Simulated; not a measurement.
**NbSi2N4: from a guess to a relaxed structure**

Where does this trial cell of NbSi2N4 go when cell and atoms are let free?

Computed with an electronic-structure code (DFT PBE, scalar-relativistic, plane waves, PAW, unless a step's input says otherwise).

1 further run of the same task is left out (set aside as unsound or not needed).

### 1 Starting point

The structure is tetragonal, space group P4/mmm (No. 123). Conventional cell: a = 2.939 Å, b = 2.939 Å, c = 8.314 Å, α = 90.00°, β = 90.00°, γ = 90.00°. Nb (site symmetry 4/mmm) has 6 N at 2.08 Å as nearest neighbours. Si (site symmetry 4mm) is surrounded by 6 N at 2.08 Å. Around N (site symmetry 4mm) lie 4 Si at 2.08 Å and 1 Nb at 2.08 Å. Around N (site symmetry 4/mmm) lie 2 Si at 2.08 Å. Around N (site symmetry 4/mmm) lie 4 Nb at 2.08 Å and 2 Si at 2.08 Å.

Coordinates:

```
Nb Si N
1.0
     2.93947    0.00000    0.00000
     0.00000    2.93947    0.00000
     0.00000    0.00000    8.31407
Nb Si N
1 2 4
Direct
  0.00000 0.00000 0.00000
  0.50000 0.50000 0.75000
  0.50000 0.50000 0.25000
  0.00000 0.00000 0.75000
  0.50000 0.50000 0.50000
  0.00000 0.00000 0.25000
  0.50000 0.50000 0.00000
```

A structure generator made this guess: ordered mixture with vacancies on the cation sites of rock salt (P4/mmm, No. 123). Lengths come from tabulated atomic sizes and are only a guess.

### 2 A first look at the guess

File input.yaml:

```yaml
crystal:
  lattice:
    - [2.93946758, 0.0, 0.0]
    - [0.0, 2.93946758, 0.0]
    - [0.0, 0.0, 8.31406984]
  atoms:
    - { symbol: Nb, position: [0.0, 0.0, 0.0] }
    - { symbol: Si, position: [0.5, 0.5, 0.75] }
    - { symbol: Si, position: [0.5, 0.5, 0.25] }
    - { symbol: "N", position: [0.0, 0.0, 0.75] }
    - { symbol: "N", position: [0.5, 0.5, 0.5] }
    - { symbol: "N", position: [0.0, 0.0, 0.25] }
    - { symbol: "N", position: [0.5, 0.5, 0.0] }
basis:
  ecutwfc: 420
kpoints:
  mp_grid: { grid: [6, 6, 2] }
hamiltonian:
  xc: pbe
scf:
  occupations: { method: gaussian, width: 0.1 }
  lower_state_search: "off"
output:
  forces: true
  stress: true
  eigenvalues: true
```

Launch:

```sh
dft run input.yaml --threads 1 --pin off --max-ram 2048MiB --backend cpu --events-out ev --progress --plain --runs-dir out
```

What it wrote, cut to the lines that bear on the results:

```text
[...]
SCF converged after 8 iterations
Free energy (F): -7356.644199 eV
[...]
E sigma→0 (E₀):  -7356.630483 eV
Entropy (-TS):   -0.027433 eV (-3.919 meV/atom)
Fermi energy:    12.706002 eV
[...]
--- Forces (eV/Å), atoms counted from 1 ---
  atom   1  Nb    -0.00000000     0.00000000     0.00000000
  atom   2  Si     0.00000000     0.00000000    -5.71903653
  atom   3  Si     0.00000000     0.00000000     5.71903653
  atom   4  N     -0.00000000     0.00000000    -0.07995725
  atom   5  N      0.00000000     0.00000000     0.00000000
  atom   6  N     -0.00000000     0.00000000     0.07995725
  atom   7  N      0.00000000    -0.00000000     0.00000000
[...]
--- Stress (GPa, compression-positive) ---
       -0.379665       0.000000       0.000000
        0.000000      -0.379665       0.000000
        0.000000       0.000000       7.427871
  P = ⅓ Tr σ = 2.2228 GPa (22.228 kbar)
--- Band table (eV; the first three rows and the last of 20) ---
  k-point 0: bands = ["-43.4199", "-19.7004", "-19.3710", "-19.3710", "-6.4777", "-4.7807", "-4.5054", "-0.5983", "4.1331", "6.7561", "7.2686", "7.7096", "7.7096", "7.7784", "7.7784", "8.0689", "9.1602", "9.1602", "11.1740", "11.5372", "13.3678", "13.3678", "13.6488", "14.0159", [...]
[...]
```

It took 3.5 s on 1 thread of Arm Neoverse V1, shared host; peak memory 0.33 GiB.

From the probe: pressure 2.2 GPa, largest force 5.72 eV/Å, gap on this mesh none (metal). A cheap, loose relaxation comes first.

### 3 Rough relaxation on the coarse mesh

Changes to input.yaml since step 2:

```diff
@@ -26 +26,9 @@
   eigenvalues: true
+  populations: true
+magnetization:
+  spin_polarized: true
+relax:
+  adjacent_minimum: "off"
+  f_tol: 0.04
+  max_steps: 70
+  cell: { stress_tol: 0.4 }
```

Launch:

```sh
dft run input.yaml --threads 1 --pin off --max-ram 2048MiB --backend cpu --events-out ev --progress --plain --runs-dir out
```

What it wrote:

```text
Warning: RAYON_NUM_THREADS=1 ignored (pool sized by the plan → 1); use --threads N
band count auto-derived: 29 (N_el = 41.0; filled up to band 21; 28 by the electrons, moments and atoms)
Engine: dft, aarch64-unknown-linux-gnu
Pseudopotentials: kind: paw
Pseudopotential: Nb, paw, valence charge 13, recommended cutoff 420 eV (normal), Nb.paw
Pseudopotential: Si, paw, valence charge 4, recommended cutoff 420 eV (normal), Si.paw
Pseudopotential: N, paw, valence charge 5, recommended cutoff 420 eV (normal), N.paw
Functional definition: PBE
  parameter kappa = 0.804
  parameter beta = 0.06672455060314922
  exchange = pbe_x(kappa = kappa, mu = beta*pi^2/3)
  correlation = pbe_c(beta = beta)
Crystal: 7 atoms, lattice volume = 71.837 Å³
Basis set: ecut = 420 eV, 1383 PW (Γ), exchange–correlation on 40×40×120 points (8 copies of the dense FFT grid, shifted against one another)
Bands: 29, of which v1, the nominal top of the filled ones, is band 21 counted from 1 (20 counted from 0)
Symmetry: 16 space group operations
Space group: P4/mmm (ITA 123), of the structure as read, at distance tolerance 4.2e-5 Å
k-points: 20 of 72
Non-local potential: Nb, projectors of the file, l = 0: 3, l = 1: 2, l = 2: 2, l = 3: 1
Non-local potential: Si, projectors of the file, l = 0: 2, l = 1: 2, l = 2: 2
Non-local potential: N, projectors of the file, l = 0: 2, l = 1: 2, l = 2: 1
PAW form: soft (Blöchl's): semilocal exchange-correlation on the pseudo side does not see the compensation charge
PAW one-centre angular grid: Nb, 590 points (default); XC on 64 Gauss nodes
PAW one-centre angular grid: Si, 110 points (default); XC on 64 Gauss nodes
PAW one-centre angular grid: N, 110 points (default); XC on 64 Gauss nodes
Initial density: superposition of atomic densities (chi_scale 0.1, normalization cell, long waves 40 % of neutral atoms (reshape's long-wave potential 1.40 eV rms, cloud 2.35 Å wide))
Initial wavefunctions: pseudopotential atomic-orbital guess
Functional: x = pbe(κ = 0.804, μ = 0.2195149727645171), c = pbe(β = 0.06672455060314922)
SCF iter   1: F=—  HF=-7364.772824 eV  |F-HF|=—  |Δ(HF+E_count)|=         —  Δρ=9.98e-2 (↑9.98e-2 ↓9.98e-2)  dr2=1.47e2  dr2_m=0.00e0  M=0.000 μB ∫|m|=0.000 μB  β_m=0.30  ethr=3.10e-3  ⟨swp⟩=7.7  Hψ=2995  notcnv=0
preconditioner: auto → Kerker (q_TF=auto, 2.485 Å⁻¹)  [metal: Δε(μ)=0.034 eV  Ē_g=11.374 eV  σ=0.100 eV  W_gap=0.19  n_scr=18 (ndim 8)  ℏωp=25.2 eV  f_vac=0.001  D(μ)=3.90/eV (n_scr^D=48)]
spin=Collinear: Kerker preconditioning applied to the charge; magnetization (m = ρ↑ − ρ↓) channel mixes plain (no charge-response kernel on spin).
SCF iter   2: F=—  HF=-7358.552882 eV  |F-HF|=—  |Δ(HF+E_count)|=    6.22e0  Δρ=4.70e-2 (↑4.70e-2 ↓4.70e-2)  dr2=7.78e0  dr2_m=0.00e0  M=0.000 μB ∫|m|=0.000 μB  β_m=0.29  ethr=3.10e-3  ⟨swp⟩=3.6  Hψ=1357  notcnv=0  defer=44
SCF iter   3: F=—  HF=-7357.625961 eV  |F-HF|=—  |Δ(HF+E_count)|=   9.27e-1  Δρ=2.45e-2 (↑2.45e-2 ↓2.45e-2)  dr2=9.56e0  dr2_m=0.00e0  M=0.000 μB ∫|m|=0.000 μB  β_m=0.36  ethr=3.10e-3  ⟨swp⟩=2.8  Hψ=1136  notcnv=0  defer=46
SCF iter   4: F=—  HF=-7356.825192 eV  |F-HF|=—  |Δ(HF+E_count)|=   8.01e-1  Δρ=1.97e-2 (↑1.97e-2 ↓1.97e-2)  dr2=1.09e0  dr2_m=0.00e0  M=0.000 μB ∫|m|=0.000 μB  β_m=0.58  ethr=3.10e-3  ⟨swp⟩=2.8  Hψ=987  notcnv=0  defer=43
SCF iter   5: F=—  HF=-7356.834990 eV  |F-HF|=—  |Δ(HF+E_count)|=   9.80e-3  Δρ=2.11e-2 (↑2.11e-2 ↓2.11e-2)  dr2=4.51e0  dr2_m=0.00e0  M=0.000 μB ∫|m|=0.000 μB  β_m=0.46  ethr=2.65e-3  ⟨swp⟩=2.8  Hψ=1171  notcnv=0  defer=40  recentre
SCF iter   6: F=—  HF=-7353.618367 eV  |F-HF|=—  |Δ(HF+E_count)|=    3.22e0  Δρ=7.01e-2 (↑6.06e-2 ↓7.01e-2)  dr2=4.35e0  dr2_m=2.69e0  M=4.538 μB ∫|m|=4.538 μB  ethr=2.65e-3  ⟨swp⟩=1.9  Hψ=668  notcnv=0  defer=40
Mixer restart at iter 6: flushing history
SCF iter   7: F=—  HF=-7356.602681 eV  |F-HF|=—  |Δ(HF+E_count)|=         —  Δρ=2.51e-2 (↑2.14e-2 ↓2.51e-2)  dr2=1.23e0  dr2_m=3.30e-1  M=2.444 μB ∫|m|=2.459 μB  β_m=0.46  ethr=2.65e-3  ⟨swp⟩=4.1  Hψ=3018  notcnv=0  defer=58
SCF iter   8: F=—  HF=-7356.724865 eV  |F-HF|=—  |Δ(HF+E_count)|=   1.22e-1  Δρ=1.43e-2 (↑1.41e-2 ↓1.43e-2)  dr2=3.73e-1  dr2_m=1.21e-1  M=2.300 μB ∫|m|=2.315 μB  β_m=0.73  ethr=2.65e-3  ⟨swp⟩=1.2  Hψ=1466  notcnv=0  defer=60
SCF iter   9: F=—  HF=-7356.817701 eV  |F-HF|=—  |Δ(HF+E_count)|=   9.28e-2  Δρ=8.39e-3 (↑6.74e-3 ↓8.39e-3)  dr2=3.72e-1  dr2_m=1.79e-2  M=2.123 μB ∫|m|=2.143 μB  β_m=0.64  ethr=9.10e-4  ⟨swp⟩=2.4  Hψ=1924  notcnv=0  defer=76
SCF iter  10: F=—  HF=-7356.820899 eV  |F-HF|=—  |Δ(HF+E_count)|=   3.20e-3  Δρ=4.69e-3 (↑4.39e-3 ↓4.69e-3)  dr2=3.27e-2  dr2_m=9.94e-3  M=1.772 μB ∫|m|=1.816 μB  β_m=0.82  ethr=9.07e-4  ⟨swp⟩=1.6  Hψ=1233  notcnv=0  defer=78
SCF iter  11: F=—  HF=-7356.830056 eV  |F-HF|=—  |Δ(HF+E_count)|=   9.16e-3  Δρ=3.55e-3 (↑2.01e-3 ↓3.55e-3)  dr2=2.96e-2  dr2_m=3.10e-3  M=1.696 μB ∫|m|=1.736 μB  β_m=0.91  ethr=7.97e-5  ⟨swp⟩=2.1  Hψ=1828  notcnv=0  defer=78
SCF iter  12: F=—  HF=-7356.831357 eV  |F-HF|=—  |Δ(HF+E_count)|=   1.30e-3  Δρ=1.41e-3 (↑1.41e-3 ↓1.40e-3)  dr2=1.17e-2  dr2_m=6.36e-4  M=1.682 μB ∫|m|=1.718 μB  β_m=0.84  ethr=7.23e-5  ⟨swp⟩=1.9  Hψ=1306  notcnv=0  defer=79
SCF iter  13: F=—  HF=-7356.831145 eV  |F-HF|=—  |Δ(HF+E_count)|=   2.12e-4  Δρ=4.65e-4 (↑4.65e-4 ↓3.63e-4)  dr2=3.94e-4  dr2_m=9.19e-5  M=1.687 μB ∫|m|=1.721 μB  β_m=0.85  ethr=2.85e-5  ⟨swp⟩=1.4  Hψ=1177  notcnv=0  defer=80
SCF iter  14: F=—  HF=-7356.831261 eV  |F-HF|=—  |Δ(HF+E_count)|=   1.16e-4  Δρ=2.90e-4 (↑2.90e-4 ↓2.11e-4)  dr2=2.88e-4  dr2_m=2.99e-5  M=1.678 μB ∫|m|=1.712 μB  β_m=0.90  ethr=9.62e-7  ⟨swp⟩=2.1  Hψ=1611  notcnv=0  defer=80
SCF iter  15: F=—  HF=-7356.831299 eV  |F-HF|=—  |Δ(HF+E_count)|=   3.84e-5  Δρ=7.31e-5 (↑7.31e-5 ↓7.18e-5)  dr2=1.14e-5  dr2_m=2.21e-6  M=1.673 μB ∫|m|=1.707 μB  β_m=0.90  ethr=7.02e-7  ⟨swp⟩=1.7  Hψ=1225  notcnv=0  defer=80
SCF iter  16: F=—  HF=-7356.831373 eV  |F-HF|=—  |Δ(HF+E_count)|=   7.36e-5  Δρ=3.17e-5 (↑3.17e-5 ↓2.77e-5)  dr2=1.75e-6  dr2_m=2.63e-7  M=1.671 μB ∫|m|=1.706 μB  β_m=0.86  ethr=2.77e-8  ⟨swp⟩=2.0  Hψ=1888  notcnv=0  defer=80
SCF iter  17: F=—  HF=-7356.831373 eV  |F-HF|=—  |Δ(HF+E_count)|=   3.69e-7  Δρ=1.27e-5 (↑1.25e-5 ↓1.27e-5)  dr2=1.27e-6  dr2_m=5.15e-8  M=1.670 μB ∫|m|=1.704 μB  β_m=0.91  ethr=4.26e-9  ⟨swp⟩=2.1  Hψ=1684  notcnv=0  defer=80
iter 18 did not close the SCF: its close was put off until two iterations running show no level that it waits for move by more than its bar (scf_convergence_deferred on its scf_iter line)
SCF iter  18: F=-7356.831373 eV  HF=-7356.831373 eV  |F-HF|=1.24e-8  |Δ(HF+E_count)|=   2.13e-8  Δρ=4.09e-6 (↑4.09e-6 ↓2.84e-6)  dr2=4.81e-8  dr2_m=2.32e-9  M=1.670 μB ∫|m|=1.704 μB  β_m=0.92  ethr=2.44e-10  ⟨swp⟩=11.4  Hψ=5780  notcnv=0
iter 19 did not close the SCF: its close was put off until two iterations running show no level that it waits for move by more than its bar (scf_convergence_deferred on its scf_iter line)
SCF iter  19: F=-7356.831373 eV  HF=-7356.831373 eV  |F-HF|=2.90e-8  |Δ(HF+E_count)|=   1.86e-8  Δρ=1.74e-6 (↑1.59e-6 ↓1.74e-6)  dr2=3.57e-8  dr2_m=3.68e-10  M=1.670 μB ∫|m|=1.704 μB  β_m=0.89  ethr=1.17e-10  ⟨swp⟩=2.5  Hψ=3793  notcnv=0
SCF iter  20: F=-7356.831373 eV  HF=-7356.831373 eV  |F-HF|=2.53e-10  |Δ(HF+E_count)|=   2.54e-9  Δρ=3.50e-7 (↑3.50e-7 ↓2.56e-7)  dr2=1.59e-10  dr2_m=3.16e-11  M=1.670 μB ∫|m|=1.704 μB  ethr=8.72e-11  ⟨swp⟩=2.0  Hψ=3052  notcnv=0
SCF 1 converged in 20 iterations: F = -7356.831373 eV  dr2 = 1.59e-10
relax step   1: F+E_penalty+E_count = -7356.83137346 eV  Δ(F+E_penalty+E_count) = +0.000e0 eV  max|allowed force component| = 5.249e0 eV/Å  Δτ_max = 0.0000 Å  P = +5.125 GPa  Ω = 71.837 Å³  (20 SCF iters, dr2 threshold 1.00e-7 eV, accepted)
[... from here on, the SCF cycles and remarks between the steps are left out ...]
relax step   2: F+E_penalty+E_count = -7358.34976010 eV  Δ(F+E_penalty+E_count) = -1.518e0 eV  max|allowed force component| = 5.056e0 eV/Å  Δτ_max = 0.1489 Å  P = -4.275 GPa  Ω = 72.168 Å³  energy of the carried Pulay correction = -1.005e-3 eV  (10 SCF iters, dr2 threshold 7.00e-7 eV, accepted)
relax step   3: F+E_penalty+E_count = -7360.08607152 eV  Δ(F+E_penalty+E_count) = -1.736e0 eV  max|allowed force component| = 3.585e0 eV/Å  Δτ_max = 0.1924 Å  P = -3.324 GPa  Ω = 71.025 Å³  energy of the carried Pulay correction = +2.490e-3 eV  (12 SCF iters, dr2 threshold 7.00e-7 eV, accepted)
relax step   4: F+E_penalty+E_count = -7360.73323838 eV  Δ(F+E_penalty+E_count) = -6.472e-1 eV  max|allowed force component| = 2.177e0 eV/Å  Δτ_max = 0.1983 Å  P = +8.212 GPa  Ω = 70.568 Å³  energy of the carried Pulay correction = +3.905e-3 eV  (16 SCF iters, dr2 threshold 7.00e-7 eV, accepted)
relax step   5: F+E_penalty+E_count = -7361.17537242 eV  Δ(F+E_penalty+E_count) = -4.421e-1 eV  max|allowed force component| = 1.028e0 eV/Å  Δτ_max = 0.0373 Å  P = +2.924 GPa  Ω = 71.749 Å³  energy of the carried Pulay correction = +2.701e-4 eV  (11 SCF iters, dr2 threshold 7.00e-7 eV, accepted)
relax step   6: F+E_penalty+E_count = -7361.21761455 eV  Δ(F+E_penalty+E_count) = -4.224e-2 eV  max|allowed force component| = 2.359e-1 eV/Å  Δτ_max = 0.0256 Å  P = +0.047 GPa  Ω = 72.109 Å³  energy of the carried Pulay correction = -8.279e-4 eV  (10 SCF iters, dr2 threshold 7.00e-7 eV, accepted)
relax step   7: F+E_penalty+E_count = -7361.22096053 eV  Δ(F+E_penalty+E_count) = -3.346e-3 eV  max|allowed force component| = 5.565e-2 eV/Å  Δτ_max = 0.0030 Å  P = +0.098 GPa  Ω = 72.143 Å³  energy of the carried Pulay correction = -9.287e-4 eV  (10 SCF iters, dr2 threshold 7.00e-7 eV, accepted)
relax step   8: F+E_penalty+E_count = -7361.22069385 eV  Δ(F+E_penalty+E_count) = +2.667e-4 eV  max|allowed force component| = 2.866e-2 eV/Å  Δτ_max = 0.0033 Å  P = -0.064 GPa  Ω = 72.240 Å³  energy of the carried Pulay correction = -1.223e-3 eV  (9 SCF iters, dr2 threshold 1.94e-7 eV, accepted)
relax step   9: F+E_penalty+E_count = -7361.23552702 eV  Δ(F+E_penalty+E_count) = -1.483e-2 eV  max|allowed force component| = 2.967e-2 eV/Å  Δτ_max = 0.0000 Å  P = +0.174 GPa  Ω = 72.240 Å³  stress off target by 7.38e-1 GPa  SCF on the basis re-selected at this cell (its energy is not comparable with the rows above)  (7 SCF iters)
relax step  10: F+E_penalty+E_count = -7361.23560514 eV  Δ(F+E_penalty+E_count) = -7.812e-5 eV  max|allowed force component| = 4.865e-3 eV/Å  Δτ_max = 0.0022 Å  P = +0.029 GPa  Ω = 72.303 Å³  energy of the carried Pulay correction = -2.035e-4 eV  (7 SCF iters, dr2 threshold 7.00e-7 eV, accepted)
relax step  11: F+E_penalty+E_count = -7361.23591893 eV  Δ(F+E_penalty+E_count) = -3.138e-4 eV  max|allowed force component| = 4.762e-3 eV/Å  Δτ_max = 0.0000 Å  P = +0.031 GPa  Ω = 72.303 Å³  stress off target by 7.18e-2 GPa  SCF on the basis re-selected at this cell (its energy is not comparable with the rows above)  (5 SCF iters)
basis re-selected at this cell: Δ(F+E_penalty+E_count) = -3.138e-4 eV, ΔP = +0.002 GPa vs the last step (what re-selecting the basis moved, of the pressure what is left beyond the Pulay correction that the steps carried, after the strain that the cell walked since its last selection, with what the two solves' SCF thresholds leave and, on support functions, any second-order correction that the steps lacked; it is no measure of the basis error at this ecutwfc). This SCF's stress stands 7.18e-2 GPa from its target on what of the cell is left free (relax.cell.stress_tol is 4.00e-1 GPa) and its largest allowed force component is 4.76e-3 eV/Å (relax.f_tol is 4.00e-2 eV/Å): within both
SCF converged after 5 iterations
Magnetization: 0.3071 μB (20.6535 up, 20.3465 down)
Absolute magnetization: 0.3328 μB (∫|ρ↑−ρ↓|, with the PAW one-centre terms)
Spin contamination: 0.0177 ħ² per cell (⟨S²⟩ above its minimum at these occupations)
Per-site moments (μB) at R_I (Å): [(-0.0017589065052595054, 0.8285580199572706), (0.000933157907440274, 0.6762735376219314), (0.0009331579074402844, 0.6762735376219322), (0.00482797073447912, 0.860331469524192), (0.19725378401145818, 0.6762735376219314), (0.004827970734479138, 0.860331469524192), (-0.0012045534572618347, 0.8285580199572706)]
Free energy (F): -7361.235919 eV
Harris-Foulkes:  -7361.235919 eV  (|F-HF|=1.59e-9)
Internal energy: -7361.225843 eV  (E = F + TS)
E sigma→0 (E₀):  -7361.230881 eV
Entropy (-TS):   -0.010075 eV (-1.439 meV/atom)
Fermi energy:    12.098783 eV
--- Per-component energies (eV) ---
  E_band       = -41.918137
  E_kinetic    = 1008.845009
  E_local      = -2329.872270  (includes V_loc(G=0)·N_el)
  E_nonlocal   = 345.998562
  E_hartree    = 868.269523
  E_xc         = -529.145408
  E_vxc        = -616.219357  (∫ρ·V_xc dr)
  E_paw        = -4606.283779  (= ΣΔE_a)
  E_vpaw       = -187.211027  (= ΣTr[D̂ρ^β])
  E_aug_tail   = 0.000396  (compensation charges beyond the density's cutoff)
  E_ewald      = -2119.037876
  E_smearing   = -0.010075  (= −TS)
  E_closure    = -0.000000  (closes the sum)
  Σ components = -7361.235919   (vs F -7361.235919, Δ=0.00e0)
--- Forces (eV/Å), atoms counted from 1 ---
  atom   1  Nb     0.00000000     0.00000000     0.00000000
  atom   2  Si     0.00000000     0.00000000     0.00251227
  atom   3  Si     0.00000000     0.00000000    -0.00251227
  atom   4  N      0.00000000     0.00000000    -0.00476237
  atom   5  N      0.00000000     0.00000000     0.00000000
  atom   6  N      0.00000000     0.00000000     0.00476237
  atom   7  N      0.00000000     0.00000000     0.00000000
  max |Σ_I F_I| component: 1.58e-30 eV/Å
--- Stress (GPa, compression-positive) ---
        0.071804       0.000000       0.000000
        0.000000       0.071804       0.000000
        0.000000       0.000000      -0.051550
  P = ⅓ Tr σ = 0.0307 GPa (0.307 kbar)
--- Band table (eV; the first three rows and the last of 40) ---
  k-point 0 ↑: bands = ["-43.6613", "-19.6709", "-19.4319", "-19.4319", "-5.6859", "-4.8754", "-4.4890", "-2.6187", "3.8873", "6.8097", "7.1565", "8.1429", "8.8805", "8.8805", "8.9722", "8.9722", "9.7296", "9.7296", "10.3511", "12.0070", "12.0070", "12.3278", "13.7515", "14.0474", "14.0474", "14.1443", "16.1310", "18.2697", "18.4568"]
[... 3 lines left out ...]
--- Relaxed structure (9 steps of the walk, 9 accepted, 2 SCFs on fresh bases) ---
  F+E_penalty+E_count = -7361.23591893 eV   max|allowed force component| = 4.762e-3 eV/Å   (the final SCF, on the basis selected at the relaxed cell)
  cell:  # Å, volume = 72.3030 Å³
    - [2.840625427967441, 7.74545432755034e-34, 0.0]
    - [7.064535265787674e-34, 2.840625427967441, 0.0]
    - [0.0, 0.0, 8.960419654362125]
  atoms:
    - { symbol: Nb, position: [4.730067995421654e-34, 1.2438502991748058e-34, -5.96140384178582e-20] }
    - { symbol: Si, position: [0.5, 0.5, 0.6829658725300295] }
    - { symbol: Si, position: [0.5, 0.5, 0.31703412746997034] }
    - { symbol: N, position: [-4.910320258059271e-35, -7.422151990960775e-36, 0.7456388745009632] }
    - { symbol: N, position: [0.5, 0.5, 0.5] }
    - { symbol: N, position: [-4.884726630504234e-35, -7.422151990960775e-36, 0.2543611254990366] }
    - { symbol: N, position: [0.5, 0.5, -5.96140384178582e-20] }
--- Löwdin populations: 7 sites ---
  site symbol       q [e]    m [muB]
     0     Nb     12.1070    -0.0038
     1     Si      2.7872    -0.0036
     2     Si      2.7872    -0.0036
     3      N      5.8035     0.0056
     4      N      5.7934     0.3078
     5      N      5.8035     0.0056
     6      N      5.5562    -0.0014
  spilling = 0.008827 (of n_electrons = 41.000000)
```

Wall time 67 s (1 thread of Arm Neoverse V1, shared host); peak memory 0.38 GiB.

Relaxation path:

| step | energy from step 1 (eV/cell) | largest force component (eV/Å) | pressure (GPa) | volume (Å³) |
| --- | --- | --- | --- | --- |
| 1 | 0.0000 | 5.2490 | 5.12 | 71.84 |
| 2 | -1.5184 | 5.0559 | -4.28 | 72.17 |
| 3 | -3.2547 | 3.5849 | -3.32 | 71.03 |
| 4 | -3.9019 | 2.1766 | 8.21 | 70.57 |
| 5 | -4.3440 | 1.0280 | 2.92 | 71.75 |
| 6 | -4.3862 | 0.2359 | 0.05 | 72.11 |
| 7 | -4.3896 | 0.0557 | 0.10 | 72.14 |
| 8 | -4.3893 | 0.0287 | -0.06 | 72.24 |
| 9 | -4.4042 | 0.0297 | 0.17 | 72.24 |
| 10 | -4.4042 | 0.0049 | 0.03 | 72.30 |
| 11 | -4.4045 | 0.0048 | 0.03 | 72.30 |

Step 1 is the start. Steps 9, 11 each repeat the geometry before them on a plane-wave basis chosen anew, so the energy can jump there without any move.

|  | before | after | change |
| --- | --- | --- | --- |
| a (Å) | 2.939 | 2.841 | -3.4 % |
| b (Å) | 2.939 | 2.841 | -3.4 % |
| c (Å) | 8.314 | 8.960 | +7.8 % |
| volume (Å³/atom) | 10.26 | 10.33 | +0.6 % |
| shortest distance (Å) | 2.079 | 1.639 | -21.1 % |
| space group (0.01 Å) | P4/mmm | P4/mmm | same |

Forces and stress were held to the start's 16 operations: a distortion of lower symmetry was not tested.

By site:

```
atom  moment in the atom's sphere (μB)  Löwdin electrons
 Nb1                              0.00             12.11
 Si2                              0.00              2.79
 Si3                              0.00              2.79
  N4                              0.00              5.80
  N5                              0.20              5.79
  N6                              0.00              5.80
  N7                              0.00              5.56
```

The Löwdin counts miss 0.36 of the 41 electrons, which the atomic orbitals do not span, so they are no charges.

(Part 1 of 2 ends here.)
